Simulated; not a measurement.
# RbCu2Au2: one candidate of a structure search, part 2 of 4

The task: take a trial cell of RbCu2Au2 to zero force and stress.

DFT PBE+D3(BJ), scalar-relativistic, plane waves, PAW. Earlier steps stand in the parts before.

**3. Rough relaxation on the coarse mesh**

input.yaml

```yaml
crystal:
  lattice:
    - [4.02443336, 0.0, 0.0]
    - [0.0, 4.02443336, 0.0]
    - [0.0, 0.0, 11.44091425]
  atoms:
    - { symbol: Rb, position: [0.5, 0.5, 0.5] }
    - { symbol: Cu, position: [0.0, 0.0, 0.0] }
    - { symbol: Cu, position: [0.5, 0.5, 0.0] }
    - { symbol: Au, position: [0.0, 0.0, 0.33039318] }
    - { symbol: Au, position: [0.0, 0.0, 0.66960682] }
basis:
  ecutwfc: 420
kpoints:
  mp_grid: { grid: [4, 4, 2] }
hamiltonian:
  xc: pbe
  dispersion: d3bj
scf:
  occupations: { method: gaussian, width: 0.1 }
  lower_state_search: "off"
output:
  forces: true
  stress: true
  eigenvalues: true
relax:
  adjacent_minimum: "off"
  f_tol: 0.04
  max_steps: 70
  cell: { stress_tol: 0.4 }
```

The run is started by

```sh
dft run input.yaml --threads 1 --pin off --max-ram 2560MiB --backend cpu --events-out ev --progress --plain --runs-dir out
```

Standard output:

```text
Warning: RAYON_NUM_THREADS=1 ignored (pool sized by the plan → 1); use --threads N
Engine: dft, aarch64-unknown-linux-gnu
Pseudopotentials: kind: paw
Pseudopotential: Rb, paw, valence charge 9, recommended cutoff 420 eV (normal), Rb.paw
Pseudopotential: Cu, paw, valence charge 19, recommended cutoff 420 eV (normal), Cu.paw
Pseudopotential: Au, paw, valence charge 19, recommended cutoff 420 eV (normal), Au.paw
Functional definition: PBE
  parameter kappa = 0.804
  parameter beta = 0.06672455060314922
  exchange = pbe_x(kappa = kappa, mu = beta*pi^2/3)
  correlation = pbe_c(beta = beta)
Crystal: 5 atoms, lattice volume = 185.298 Å³
Basis set: ecut = 420 eV, 3647 PW (Γ), exchange–correlation on 54×54×160 points (8 copies of the dense FFT grid, shifted against one another)
Bands: 51, of which v1, the nominal top of the filled ones, is band 43 counted from 1 (42 counted from 0)
Symmetry: 16 space group operations
Space group: P4/mmm (ITA 123), of the structure as read, at distance tolerance 5.7e-5 Å
k-points: 12 of 32
Non-local potential: Rb, projectors of the file, l = 0: 3, l = 1: 2, l = 2: 2
Non-local potential: Cu, projectors of the file, l = 0: 3, l = 1: 2, l = 2: 3, l = 3: 1
Non-local potential: Au, projectors of the file, l = 0: 3, l = 1: 2, l = 2: 2, l = 3: 1
PAW form: soft (Blöchl's): semilocal exchange-correlation on the pseudo side does not see the compensation charge
PAW one-centre angular grid: Rb, 110 points (default); XC on 64 Gauss nodes
PAW one-centre angular grid: Cu, 590 points (default); XC on 64 Gauss nodes
PAW one-centre angular grid: Au, 590 points (default); XC on 64 Gauss nodes
Initial density: superposition of atomic densities (neutral atoms: chi_scale 0, normalization atom), corrected by the library's trained network
Initial wavefunctions: pseudopotential atomic-orbital guess
Functional: x = pbe(κ = 0.804, μ = 0.2195149727645171), c = pbe(β = 0.06672455060314922)
SCF iter   1: F=—  HF=-42812.550134 eV  |F-HF|=—  |Δ(HF+E_count)|=         —  Δρ=2.79e-3  dr2=9.86e-2  ethr=1.77e-3  ⟨swp⟩=7.8  Hψ=2429  notcnv=0  defer=3
preconditioner: auto → LDOS  [metal: Δε(μ)=0.065 eV  Ē_g=6.518 eV  σ=0.100 eV  W_gap=0.35  n_scr=48 (ndim 8)  ℏωp=19.5 eV  f_vac=0.209  D(μ)=4.73/eV (n_scr^D=26)  β→1.0]
SCF iter   2: F=—  HF=-42812.552604 eV  |F-HF|=—  |Δ(HF+E_count)|=   2.47e-3  Δρ=4.20e-3  dr2=5.67e-2  ethr=1.16e-4  ⟨swp⟩=2.0  Hψ=1042  notcnv=0  defer=23
SCF iter   3: F=—  HF=-42812.545051 eV  |F-HF|=—  |Δ(HF+E_count)|=   7.55e-3  Δρ=1.51e-3  dr2=3.36e-3  ethr=6.67e-5  ⟨swp⟩=2.0  Hψ=839  notcnv=0  defer=23
SCF iter   4: F=—  HF=-42812.544886 eV  |F-HF|=—  |Δ(HF+E_count)|=   1.66e-4  Δρ=1.15e-3  dr2=1.69e-3  ethr=3.95e-6  ⟨swp⟩=2.0  Hψ=1073  notcnv=0  defer=23
SCF iter   5: F=—  HF=-42812.544768 eV  |F-HF|=—  |Δ(HF+E_count)|=   1.18e-4  Δρ=4.89e-4  dr2=3.37e-4  ethr=1.98e-6  ⟨swp⟩=2.0  Hψ=735  notcnv=0  defer=23
SCF iter   6: F=—  HF=-42812.544775 eV  |F-HF|=—  |Δ(HF+E_count)|=   6.63e-6  Δρ=1.73e-4  dr2=3.22e-5  ethr=3.96e-7  ⟨swp⟩=2.0  Hψ=726  notcnv=0  defer=23
SCF iter   7: F=—  HF=-42812.544740 eV  |F-HF|=—  |Δ(HF+E_count)|=   3.41e-5  Δρ=4.18e-5  dr2=4.48e-6  ethr=3.78e-8  ⟨swp⟩=2.0  Hψ=989  notcnv=0  defer=21
SCF iter   8: F=—  HF=-42812.544741 eV  |F-HF|=—  |Δ(HF+E_count)|=   3.72e-7  Δρ=1.20e-5  dr2=4.81e-7  ethr=5.27e-9  ⟨swp⟩=2.1  Hψ=775  notcnv=0  defer=21
SCF iter   9: F=-42812.544741 eV  HF=-42812.544741 eV  |F-HF|=3.79e-8  |Δ(HF+E_count)|=   8.05e-8  Δρ=4.29e-6  dr2=5.72e-8  ethr=1.18e-10  ⟨swp⟩=9.4  Hψ=2678  notcnv=0
SCF 1 converged in 9 iterations: F = -42812.544741 eV  dr2 = 5.72e-8
relax step   1: F+E_penalty+E_count = -42812.54474083 eV  Δ(F+E_penalty+E_count) = +0.000e0 eV  max|allowed force component| = 3.573e-1 eV/Å  Δτ_max = 0.0000 Å  P = -4.364 GPa  Ω = 185.298 Å³  (9 SCF iters, dr2 threshold 1.00e-7 eV, accepted)
Crystal: 5 atoms, lattice volume = 160.251 Å³
Basis set: ecut = 420 eV, 3141 PW (Γ), exchange–correlation on 54×54×160 points (8 copies of the dense FFT grid, shifted against one another)
Initial density: handed on by an earlier stage of this run
Initial wavefunctions: those handed on with the density
iter 1 solved again at ethr=1.57e-3 eV; its pass at ethr=3.10e-3 eV (dr2=1.33e0 eV) is discarded
SCF iter   1: F=—  HF=-42813.783894 eV  |F-HF|=—  |Δ(HF+E_count)|=         —  Δρ=1.92e-2  dr2=1.33e0  ethr=1.57e-3  ⟨swp⟩=1.2  Hψ=3161  notcnv=0
preconditioner: auto → LDOS  [metal: Δε(μ)=0.005 eV  Ē_g=6.757 eV  σ=0.100 eV  W_gap=0.03  n_scr=48 (ndim 8)  ℏωp=20.9 eV  f_vac=0.145  D(μ)=5.27/eV (n_scr^D=48)  β→1.0]
SCF iter   2: F=—  HF=-42813.851894 eV  |F-HF|=—  |Δ(HF+E_count)|=   6.80e-2  Δρ=2.33e-2  dr2=1.89e0  ethr=1.57e-3  ⟨swp⟩=3.2  Hψ=1214  notcnv=0
SCF iter   3: F=—  HF=-42813.492975 eV  |F-HF|=—  |Δ(HF+E_count)|=   3.59e-1  Δρ=5.43e-3  dr2=9.42e-2  ethr=1.57e-3  ⟨swp⟩=2.2  Hψ=1045  notcnv=0  defer=33
SCF iter   4: F=—  HF=-42813.494566 eV  |F-HF|=—  |Δ(HF+E_count)|=   1.59e-3  Δρ=8.83e-3  dr2=8.07e-2  ethr=1.11e-4  ⟨swp⟩=2.0  Hψ=1155  notcnv=0  defer=33
SCF iter   5: F=—  HF=-42813.479795 eV  |F-HF|=—  |Δ(HF+E_count)|=   1.48e-2  Δρ=5.65e-4  dr2=1.16e-3  ethr=9.49e-5  ⟨swp⟩=2.0  Hψ=944  notcnv=0  defer=33
SCF iter   6: F=—  HF=-42813.479708 eV  |F-HF|=—  |Δ(HF+E_count)|=   8.65e-5  Δρ=2.94e-4  dr2=9.77e-5  ethr=1.36e-6  ⟨swp⟩=2.1  Hψ=948  notcnv=0  defer=33
SCF iter   7: F=—  HF=-42813.479735 eV  |F-HF|=—  |Δ(HF+E_count)|=   2.69e-5  Δρ=1.18e-4  dr2=1.79e-5  ethr=1.15e-7  ⟨swp⟩=2.0  Hψ=1079  notcnv=0  defer=33
SCF iter   8: F=—  HF=-42813.479734 eV  |F-HF|=—  |Δ(HF+E_count)|=   5.54e-7  Δρ=7.67e-5  dr2=7.13e-6  ethr=2.11e-8  ⟨swp⟩=2.0  Hψ=1084  notcnv=0  defer=33
SCF iter   9: F=—  HF=-42813.479735 eV  |F-HF|=—  |Δ(HF+E_count)|=   3.51e-7  Δρ=3.47e-5  dr2=1.52e-6  ethr=8.38e-9  ⟨swp⟩=1.9  Hψ=604  notcnv=0  defer=33
SCF iter  10: F=-42813.479735 eV  HF=-42813.479735 eV  |F-HF|=4.75e-8  |Δ(HF+E_count)|=   4.43e-8  Δρ=6.44e-6  dr2=5.57e-8  ethr=5.88e-10  ⟨swp⟩=9.8  Hψ=2366  notcnv=0
SCF 2 converged in 10 iterations: F = -42813.479735 eV  dr2 = 5.57e-8
relax step   2: F+E_penalty+E_count = -42813.47973467 eV  Δ(F+E_penalty+E_count) = -9.350e-1 eV  max|allowed force component| = 7.839e-1 eV/Å  Δτ_max = 0.1746 Å  P = -4.865 GPa  Ω = 160.251 Å³  energy of the carried Pulay correction = +4.159e-3 eV  (10 SCF iters, dr2 threshold 5.00e-7 eV, accepted)
Crystal: 5 atoms, lattice volume = 143.959 Å³
Basis set: ecut = 420 eV, 2811 PW (Γ), exchange–correlation on 54×54×160 points (8 copies of the dense FFT grid, shifted against one another)
iter 1 solved again at ethr=1.91e-3 eV; its pass at ethr=3.10e-3 eV (dr2=1.62e0 eV) is discarded
SCF iter   1: F=—  HF=-42814.642813 eV  |F-HF|=—  |Δ(HF+E_count)|=         —  Δρ=2.08e-2  dr2=1.66e0  ethr=1.91e-3  ⟨swp⟩=1.1  Hψ=2755  notcnv=0
preconditioner: auto → LDOS  [insulator: Δε(μ)=0.097 eV  Ē_g=6.973 eV  σ=0.100 eV  W_gap=0.50  n_scr=48 (ndim 8)  ℏωp=22.1 eV  f_vac=0.089  D(μ)=4.72/eV (n_scr^D=32)  ε∞_Penn≈11.0  β→1.0]
SCF iter   2: F=—  HF=-42814.726687 eV  |F-HF|=—  |Δ(HF+E_count)|=   8.39e-2  Δρ=2.44e-2  dr2=1.99e0  ethr=1.91e-3  ⟨swp⟩=3.2  Hψ=1203  notcnv=0
SCF iter   3: F=—  HF=-42814.347267 eV  |F-HF|=—  |Δ(HF+E_count)|=   3.79e-1  Δρ=4.75e-3  dr2=6.95e-2  ethr=1.91e-3  ⟨swp⟩=2.2  Hψ=1024  notcnv=0  defer=40
SCF iter   4: F=—  HF=-42814.341699 eV  |F-HF|=—  |Δ(HF+E_count)|=   5.57e-3  Δρ=5.98e-3  dr2=2.98e-2  ethr=8.17e-5  ⟨swp⟩=2.0  Hψ=1061  notcnv=0  defer=42
SCF iter   5: F=—  HF=-42814.335545 eV  |F-HF|=—  |Δ(HF+E_count)|=   6.15e-3  Δρ=5.52e-4  dr2=7.80e-4  ethr=3.51e-5  ⟨swp⟩=2.0  Hψ=1019  notcnv=0  defer=42
SCF iter   6: F=—  HF=-42814.335585 eV  |F-HF|=—  |Δ(HF+E_count)|=   3.96e-5  Δρ=4.39e-4  dr2=2.55e-4  ethr=9.18e-7  ⟨swp⟩=2.3  Hψ=946  notcnv=0  defer=32
SCF iter   7: F=—  HF=-42814.335601 eV  |F-HF|=—  |Δ(HF+E_count)|=   1.66e-5  Δρ=1.60e-4  dr2=1.23e-4  ethr=3.00e-7  ⟨swp⟩=2.0  Hψ=732  notcnv=0  defer=32
SCF iter   8: F=—  HF=-42814.335605 eV  |F-HF|=—  |Δ(HF+E_count)|=   4.05e-6  Δρ=1.76e-4  dr2=7.69e-5  ethr=1.44e-7  ⟨swp⟩=1.2  Hψ=585  notcnv=0  defer=32
SCF iter   9: F=—  HF=-42814.335603 eV  |F-HF|=—  |Δ(HF+E_count)|=   2.62e-6  Δρ=2.04e-5  dr2=9.02e-7  ethr=9.04e-8  ⟨swp⟩=2.0  Hψ=629  notcnv=0  defer=32
SCF iter  10: F=-42814.335603 eV  HF=-42814.335603 eV  |F-HF|=2.15e-8  |Δ(HF+E_count)|=   7.28e-8  Δρ=4.77e-6  dr2=2.63e-8  ethr=5.88e-10  ⟨swp⟩=10.1  Hψ=2531  notcnv=0
SCF 3 converged in 10 iterations: F = -42814.335603 eV  dr2 = 2.63e-8
relax step   3: F+E_penalty+E_count = -42814.33560289 eV  Δ(F+E_penalty+E_count) = -8.559e-1 eV  max|allowed force component| = 1.008e0 eV/Å  Δτ_max = 0.1939 Å  P = -5.277 GPa  Ω = 143.959 Å³  energy of the carried Pulay correction = +7.206e-3 eV  (10 SCF iters, dr2 threshold 5.00e-7 eV, accepted)
[... from here on, the SCF cycles and remarks between the steps are left out ...]
relax step   4: F+E_penalty+E_count = -42815.22188784 eV  Δ(F+E_penalty+E_count) = -8.863e-1 eV  max|allowed force component| = 1.142e0 eV/Å  Δτ_max = 0.1950 Å  P = -5.053 GPa  Ω = 128.806 Å³  energy of the carried Pulay correction = +1.032e-2 eV  (10 SCF iters, dr2 threshold 5.00e-7 eV, accepted)
relax step   5: F+E_penalty+E_count = -42815.92737690 eV  Δ(F+E_penalty+E_count) = -7.055e-1 eV  max|allowed force component| = 9.204e-1 eV/Å  Δτ_max = 0.1950 Å  P = -3.679 GPa  Ω = 117.468 Å³  energy of the carried Pulay correction = +1.286e-2 eV  (10 SCF iters, dr2 threshold 5.00e-7 eV, accepted)
relax step   6: F+E_penalty+E_count = -42816.14889304 eV  Δ(F+E_penalty+E_count) = -2.215e-1 eV  max|allowed force component| = 5.240e-1 eV/Å  Δτ_max = 0.1951 Å  P = +0.942 GPa  Ω = 108.391 Å³  energy of the carried Pulay correction = +1.503e-2 eV  (12 SCF iters, dr2 threshold 5.00e-7 eV, accepted)
relax step   7: F+E_penalty+E_count = -42816.20206793 eV  Δ(F+E_penalty+E_count) = -5.317e-2 eV  max|allowed force component| = 2.132e-1 eV/Å  Δτ_max = 0.0489 Å  P = -1.036 GPa  Ω = 110.085 Å³  energy of the carried Pulay correction = +1.462e-2 eV  (9 SCF iters, dr2 threshold 5.00e-7 eV, accepted)
relax step   8: F+E_penalty+E_count = -42816.23663232 eV  Δ(F+E_penalty+E_count) = -3.456e-2 eV  max|allowed force component| = 1.873e-1 eV/Å  Δτ_max = 0.0307 Å  P = -0.726 GPa  Ω = 108.863 Å³  energy of the carried Pulay correction = +1.491e-2 eV  (9 SCF iters, dr2 threshold 5.00e-7 eV, accepted)
relax step   9: F+E_penalty+E_count = -42816.25302310 eV  Δ(F+E_penalty+E_count) = -1.639e-2 eV  max|allowed force component| = 7.206e-2 eV/Å  Δτ_max = 0.0507 Å  P = +0.454 GPa  Ω = 106.443 Å³  energy of the carried Pulay correction = +1.551e-2 eV  (9 SCF iters, dr2 threshold 5.00e-7 eV, accepted)
relax step  10: F+E_penalty+E_count = -42816.25424026 eV  Δ(F+E_penalty+E_count) = -1.217e-3 eV  max|allowed force component| = 3.159e-2 eV/Å  Δτ_max = 0.0004 Å  P = -0.061 GPa  Ω = 107.347 Å³  energy of the carried Pulay correction = +1.529e-2 eV  (8 SCF iters, dr2 threshold 5.00e-7 eV, accepted)
Basis set: ecut = 420 eV, 2113 PW (Γ), exchange–correlation on 48×48×144 points (8 copies of the dense FFT grid, shifted against one another)
Initial wavefunctions: pseudopotential atomic-orbital guess (no wavefunctions were taken with the density)
iter 1 solved again at ethr=1.43e-6 eV; its pass at ethr=3.10e-3 eV (dr2=1.21e-3 eV) is discarded
SCF iter   1: F=—  HF=-42816.243890 eV  |F-HF|=—  |Δ(HF+E_count)|=         —  Δρ=5.77e-4  dr2=6.83e-5  ethr=1.43e-6  ⟨swp⟩=3.0  Hψ=3920  notcnv=0
preconditioner: auto → LDOS  [metal: Δε(μ)=0.068 eV  Ē_g=8.258 eV  σ=0.100 eV  W_gap=0.36  n_scr=28 (ndim 8)  ℏωp=25.6 eV  f_vac=0.014  D(μ)=3.06/eV (n_scr^D=18)  β→1.0]
SCF iter   2: F=—  HF=-42816.244667 eV  |F-HF|=—  |Δ(HF+E_count)|=   7.77e-4  Δρ=2.79e-3  dr2=9.88e-3  ethr=8.04e-8  ⟨swp⟩=2.9  Hψ=1178  notcnv=0
SCF iter   3: F=—  HF=-42816.244094 eV  |F-HF|=—  |Δ(HF+E_count)|=   5.73e-4  Δρ=3.94e-4  dr2=1.22e-3  ethr=8.04e-8  ⟨swp⟩=2.8  Hψ=1163  notcnv=0
SCF iter   4: F=—  HF=-42816.244284 eV  |F-HF|=—  |Δ(HF+E_count)|=   1.89e-4  Δρ=1.74e-3  dr2=2.65e-3  ethr=8.04e-8  ⟨swp⟩=2.7  Hψ=1155  notcnv=0  recentre
SCF iter   5: F=—  HF=-42816.244007 eV  |F-HF|=—  |Δ(HF+E_count)|=   2.77e-4  Δρ=1.20e-4  dr2=2.91e-5  ethr=8.04e-8  ⟨swp⟩=2.2  Hψ=1124  notcnv=0
SCF iter   6: F=—  HF=-42816.244003 eV  |F-HF|=—  |Δ(HF+E_count)|=   3.63e-6  Δρ=2.43e-5  dr2=4.08e-7  ethr=3.42e-8  ⟨swp⟩=2.0  Hψ=630  notcnv=0
SCF iter   7: F=—  HF=-42816.243982 eV  |F-HF|=—  |Δ(HF+E_count)|=   2.10e-5  Δρ=7.69e-6  dr2=4.19e-8  ethr=4.80e-10  ⟨swp⟩=2.0  Hψ=873  notcnv=0
SCF iter   8: F=-42816.243982 eV  HF=-42816.243982 eV  |F-HF|=1.14e-9  |Δ(HF+E_count)|=   2.88e-8  Δρ=1.99e-6  dr2=2.77e-9  ethr=3.76e-12  ⟨swp⟩=3.2  Hψ=2609  notcnv=0
SCF 11 converged in 8 iterations: F = -42816.243982 eV  dr2 = 2.77e-9
relax step  11: F+E_penalty+E_count = -42816.24398219 eV  Δ(F+E_penalty+E_count) = +1.026e-2 eV  max|allowed force component| = 3.275e-2 eV/Å  Δτ_max = 0.0000 Å  P = -0.097 GPa  Ω = 107.347 Å³  stress off target by 1.49e-1 GPa  SCF on the basis re-selected at this cell (its energy is not comparable with the rows above)  (8 SCF iters)
basis re-selected at this cell: Δ(F+E_penalty+E_count) = +1.026e-2 eV, ΔP = -0.035 GPa vs the last step (what re-selecting the basis moved, of the pressure what is left beyond the Pulay correction that the steps carried, after the strain that the cell walked since its last selection, with what the two solves' SCF thresholds leave and, on support functions, any second-order correction that the steps lacked; it is no measure of the basis error at this ecutwfc). The dense FFT grid was sized anew with the basis: this SCF ran on 24×24×72 points, the steps before it on 27×27×80, so part of this shift can come from that change (see relax.cell in the input reference). This SCF's stress stands 1.49e-1 GPa from its target on what of the cell is left free (relax.cell.stress_tol is 4.00e-1 GPa) and its largest allowed force component is 3.28e-2 eV/Å (relax.f_tol is 4.00e-2 eV/Å): within both
SCF converged after 8 iterations
Free energy (F): -42816.243982 eV
Harris-Foulkes:  -42816.243982 eV  (|F-HF|=1.14e-9)
Internal energy: -42816.228684 eV  (E = F + TS)
E sigma→0 (E₀):  -42816.236333 eV
Entropy (-TS):   -0.015298 eV (-3.060 meV/atom)
Fermi energy:    11.497336 eV
--- Per-component energies (eV) ---
  E_band       = -1636.224373
  E_kinetic    = 2005.645686
  E_local      = -22357.208953  (includes V_loc(G=0)·N_el)
  E_nonlocal   = 1107.151779
  E_hartree    = 10099.291294
  E_xc         = -763.670754
  E_vxc        = -915.423140  (∫ρ·V_xc dr)
  E_paw        = -25362.862952  (= ΣΔE_a)
  E_vpaw       = -1674.974741  (= ΣTr[D̂ρ^β])
  E_aug_tail   = 0.003423  (compensation charges beyond the density's cutoff)
  E_ewald      = -7542.437835
  E_disp       = -2.140372  (pairwise vdW)
  E_smearing   = -0.015298  (= −TS)
  E_closure    = -0.000000  (closes the sum)
  Σ components = -42816.243982   (vs F -42816.243982, Δ=0.00e0)
--- Forces (eV/Å), atoms counted from 1 ---
  atom   1  Rb     0.00000000    -0.00000000     0.00000000
  atom   2  Cu    -0.00000000     0.00000000     0.00000000
  atom   3  Cu     0.00000000     0.00000000     0.00000000
  atom   4  Au     0.00000000    -0.00000000     0.03275106
  atom   5  Au    -0.00000000     0.00000000    -0.03275106
  max |Σ_I F_I| component: 6.94e-18 eV/Å
--- Stress (GPa, compression-positive) ---
       -0.149394       0.000000       0.000000
        0.000000      -0.149394       0.000000
        0.000000       0.000000       0.009249
  P = ⅓ Tr σ = -0.0965 GPa (-0.965 kbar)
--- Band table (eV; the first three rows and the last of 12) ---
  k-point 0: bands = ["-100.4338", "-100.0789", "-93.0872", "-93.0872", "-57.8435", "-57.8435", "-57.8025", "-57.5053", "-57.5053", "-57.3471", "-44.6080", "-44.6071", "-44.4877", "-44.4877", "-44.4877", "-44.4877", "-16.4303", "-0.5596", "0.3459", "0.3459", "4.4694", "6.7886", "7.0408", "7.3356", "7.4196", "7.5325", "7.8369", "7.8440", "7.9110", "8.2475", "8.2475", "8.7003", "8.7003", "9.2254", "9.2354", "9.5565", "9.5565", "9.6676", "10.4329", "10.4351", "10.4351", "10.8353", "11.4785", "12.9276", "14.1389", "15.1590", "17.8908", "18.6502", "18.6502", "19.7217", "19.7217"]
  k-point 1: bands = ["-100.4338", "-100.0790", "-93.0872", "-93.0872", "-57.8435", "-57.8435", "-57.8025", "-57.5053", "-57.5053", "-57.3471", "-44.6080", "-44.6071", "-44.4877", "-44.4877", "-44.4877", "-44.4877", "-16.4303", "-0.5610", "0.3459", "0.3459", "4.5554", "6.3535", "7.1590", "7.3410", "7.5228", "7.6593", "7.6805", "7.8484", "7.9109", "8.2663", "8.2663", "8.6664", "8.6664", "9.2245", "9.2363", "9.5731", "9.5731", "10.3670", "10.4358", "10.4358", "10.8353", "11.0165", "11.0286", "11.4785", "14.9759", "15.1586", "18.1828", "18.4326", "18.4326", "20.3063", "20.3063"]
  k-point 2: bands = ["-100.4332", "-100.0794", "-93.0870", "-93.0870", "-57.8346", "-57.8333", "-57.8021", "-57.5169", "-57.5155", "-57.3473", "-44.6070", "-44.6061", "-44.5003", "-44.5002", "-44.4868", "-44.4868", "-16.3108", "-0.7284", "-0.3731", "0.4477", "5.3437", "7.2263", "7.3459", "7.5228", "7.7464", "7.9298", "8.0609", "8.1478", "8.2213", "8.3586", "8.3942", "8.5505", "8.7304", "8.9141", "8.9636", "9.5096", "9.6683", "10.2360", "10.2809", "10.3273", "10.5076", "10.6571", "10.7088", "13.4130", "14.1615", "15.0726", "16.4486", "17.0198", "18.5300", "19.4674", "19.7587"]
  k-point 11: bands = ["-100.4324", "-100.0798", "-93.0862", "-93.0862", "-57.8548", "-57.8548", "-57.8015", "-57.4986", "-57.4986", "-57.3474", "-44.6041", "-44.6033", "-44.5108", "-44.5108", "-44.5108", "-44.5108", "-15.9560", "-1.2271", "-1.2271", "0.1290", "7.1840", "7.4584", "7.4584", "7.5249", "7.5982", "7.7759", "7.7759", "8.0089", "8.2012", "8.2062", "9.1774", "9.1774", "9.6818", "9.7266", "9.8427", "10.0581", "10.3017", "10.5490", "10.5490", "10.5654", "12.0995", "12.1379", "12.1379", "13.7805", "14.4924", "15.3043", "15.3043", "15.4583", "15.4583", "15.9833", "16.1051"]
--- Relaxed structure (10 steps of the walk, 10 accepted, 1 SCFs on fresh bases) ---
  F+E_penalty+E_count = -42816.24398219 eV   max|allowed force component| = 3.275e-2 eV/Å   (the final SCF, on the basis selected at the relaxed cell)
  cell:  # Å, volume = 107.3466 Å³
    - [3.2534786179966684, 7.069551011300076e-33, 6.321814224832195e-33]
    - [1.6314348487615563e-33, 3.2534786179966684, -1.3818338139575419e-33]
    - [2.1064018368261722e-32, -3.928364755737611e-33, 10.141271249440347]
  atoms:
    - { symbol: Rb, position: [0.5, 0.5, 0.5] }
    - { symbol: Cu, position: [3.669843731944291e-33, 1.5009095927835537e-33, -6.064982004307229e-20] }
    - { symbol: Cu, position: [0.5, 0.5, -6.064982004307261e-20] }
    - { symbol: Au, position: [-4.1047792336670086e-33, -1.110500555605739e-34, 0.2441753914510911] }
    - { symbol: Au, position: [-8.166554830235767e-33, -1.110500555605739e-34, 0.7558246085489092] }
```

Wall time 3 min (1 thread of Arm Neoverse N1, shared host); peak memory 0.46 GiB.

The steps of the relaxation:

| step | E - E(step 1) (eV/cell) | largest force component (eV/Å) | pressure (GPa) | volume (Å³) |
| --- | --- | --- | --- | --- |
| 1 | 0.0000 | 0.3573 | -4.36 | 185.30 |
| 2 | -0.9350 | 0.7839 | -4.86 | 160.25 |
| 3 | -1.7909 | 1.0083 | -5.28 | 143.96 |
| 4 | -2.6771 | 1.1416 | -5.05 | 128.81 |
| 5 | -3.3826 | 0.9204 | -3.68 | 117.47 |
| 6 | -3.6042 | 0.5240 | 0.94 | 108.39 |
| 7 | -3.6573 | 0.2132 | -1.04 | 110.08 |
| 8 | -3.6919 | 0.1873 | -0.73 | 108.86 |
| 9 | -3.7083 | 0.0721 | 0.45 | 106.44 |
| 10 | -3.7095 | 0.0316 | -0.06 | 107.35 |
| 11 | -3.6992 | 0.0328 | -0.10 | 107.35 |

Step 1 is the start. Step 11 repeats the geometry before it on a plane-wave basis chosen anew for that cell, so its energy need not be comparable with the rows above.

|  | before | after | change |
| --- | --- | --- | --- |
| a (Å) | 4.024 | 3.253 | -19.2 % |
| b (Å) | 4.024 | 3.253 | -19.2 % |
| c (Å) | 11.441 | 10.141 | -11.4 % |
| volume (Å³/atom) | 37.06 | 21.47 | -42.1 % |
| shortest distance (Å) | 2.846 | 2.301 | -19.2 % |
| space group (0.01 Å) | P4/mmm | P4/mmm | same |

The run keeps the 16 symmetry operations of the start, so it could not have lowered the symmetry.

(Part 2 of 4 ends here.)
